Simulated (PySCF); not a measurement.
# GeSiH6 (SMILES [SiH3][GeH3]) at MP2/def2-TZVP

What is the vertical ionisation energy of GeSiH6 at MP2/def2-TZVP? The job is set up through a Python script.

The calculation is run with PySCF 2.14.0.

### Step 1. Starting point

GeSiH6: 8 atoms, total charge 0, spin state singlet. As SMILES, `[SiH3][GeH3]`. Geometry: relaxed at PBE0-D4/def2-TZVP.

Bond lengths: Si1–Ge2 2.378 Å, Si1–H3 1.487 Å, Si1–H4 1.487 Å, Si1–H5 1.487 Å, Ge2–H6 1.538 Å, Ge2–H7 1.538 Å, Ge2–H8 1.538 Å. Some angles: Si1–Ge2–H6 110.6°, Si1–Ge2–H7 110.6°, Si1–Ge2–H8 110.6°, Ge2–Si1–H3 110.1°, Ge2–Si1–H4 110.1°, Ge2–Si1–H5 110.1°, H6–Ge2–H7 108.3°, H6–Ge2–H8 108.3°, H7–Ge2–H8 108.3°, H3–Si1–H4 108.8°.

### Step 2. A single-point energy at MP2/def2-TZVP

The input, geometry.xyz:

```xyz
8

Si    -0.516700     0.386500    -1.010200
Ge     0.529700    -0.393800     0.977400
H     -1.894900     0.857200    -0.710900
H     -0.590800    -0.708400    -2.013300
H      0.260800     1.514500    -1.587400
H      0.619100     0.733600     2.019400
H      1.954300    -0.890500     0.679100
H     -0.269300    -1.556200     1.590100
```

The input, job.py:

```python
from pyscf import gto, scf, mp

mol = gto.Mole()
mol.atom = 'geometry.xyz'
mol.basis = 'def2-tzvp'
mol.verbose = 4
mol.spin = 0
mol.max_memory = 1860
mol.build()

mf = scf.RHF(mol)
mf.conv_tol = 1e-10
mf.kernel()
if not mf.converged:
    mf = mf.newton().run(mf.mo_coeff, mf.mo_occ)

pt = mp.MP2(mf, frozen=14).run()
etot = pt.e_tot
print(f'total energy: {etot:.8f} hartree')
```

Run with:

```
OMP_NUM_THREADS=1 python job.py
```

The log of the run:

```text
PySCF version 2.14.0

[... 62 lines left out ...]
converged SCF energy = -2367.79117988997
[... 1 line left out ...]
******** <class 'pyscf.mp.mp2.RMP2'> ********
nocc = 12, nmo = 107
frozen orbitals 14
E(RMP2) = -2368.1726069986  E_corr = -0.381427108627441
E(SCS-RMP2) = -2368.17430520316  E_corr = -0.383125313189054
E_corr(same-spin) = -0.0860621736506259
E_corr(oppo-spin) = -0.295364934976815
total energy: -2368.17260700 hartree
```

It took 5.1 s on 1 thread of Arm Neoverse V1, shared host; peak memory 0.39 GiB.

### Step 3. The doublet cation

The input, run.py:

```python
from pyscf import gto, scf, mp

mol = gto.M(
    atom='''
Si      -0.516700       0.386500      -1.010200
Ge       0.529700      -0.393800       0.977400
H       -1.894900       0.857200      -0.710900
H       -0.590800      -0.708400      -2.013300
H        0.260800       1.514500      -1.587400
H        0.619100       0.733600       2.019400
H        1.954300      -0.890500       0.679100
H       -0.269300      -1.556200       1.590100
''',
    spin=1,
    max_memory=1860,
    verbose=3,
    charge=1,
    basis='def2-tzvp',
)

mf = scf.UHF(mol)
mf.conv_tol = 1e-10
mf.kernel()
if not mf.converged:
    mf = mf.newton().run(mf.mo_coeff, mf.mo_occ)

pt = mp.MP2(mf, frozen=14).run()
e_tot = pt.e_tot
print('Final energy', e_tot)
```

Run with:

```
OMP_NUM_THREADS=1 python run.py
```

The log of the run:

```text
converged SCF energy = -2367.43389880561  <S^2> = 0.7582086  2S+1 = 2.0081918
E(UMP2) = -2367.7876332791  E_corr = -0.353734473494663
E(SCS-UMP2) = -2367.79010904591  E_corr = -0.356210240301336
Final energy -2367.787633279103
```

Run time: 9.3 s. Hardware: 1 thread of Arm Neoverse V1, shared host; peak memory 0.41 GiB.

### Step 4. Summary of results

Level: MP2/def2-TZVP, 14 core orbitals frozen.

```
                                                                  quantity           value
                                              singlet GeSiH6: total energy  -2368.17261 Eh
                      singlet GeSiH6: dipole moment (Hartree–Fock density)          0.18 D
                       singlet GeSiH6: HOMO energy (Hartree–Fock orbitals)       -10.87 eV
                       singlet GeSiH6: LUMO energy (Hartree–Fock orbitals)         3.27 eV
                     singlet GeSiH6: HOMO–LUMO gap (Hartree–Fock orbitals)        14.14 eV
              singlet GeSiH6: correlation energy (14 core orbitals frozen)      -381.4 mEh
                                              doublet cation: total energy  -2367.78763 Eh
doublet cation: HOMO energy (Hartree–Fock orbitals) (highest over α and β)       -18.28 eV
 doublet cation: LUMO energy (Hartree–Fock orbitals) (lowest over α and β)        -8.63 eV
              doublet cation: correlation energy (14 core orbitals frozen)      -353.7 mEh
                         doublet cation: ⟨S²⟩ of the reference determinant           0.758
                        vertical ionisation energy (to the doublet cation)       10.476 eV
```

What this shows: Removing an electron at fixed nuclei costs 10.48 eV (1011 kJ/mol). Mulliken charges (singlet GeSiH6) of the mean-field density run from -0.04 on H3 to +0.11 on Si1; they depend strongly on the basis.
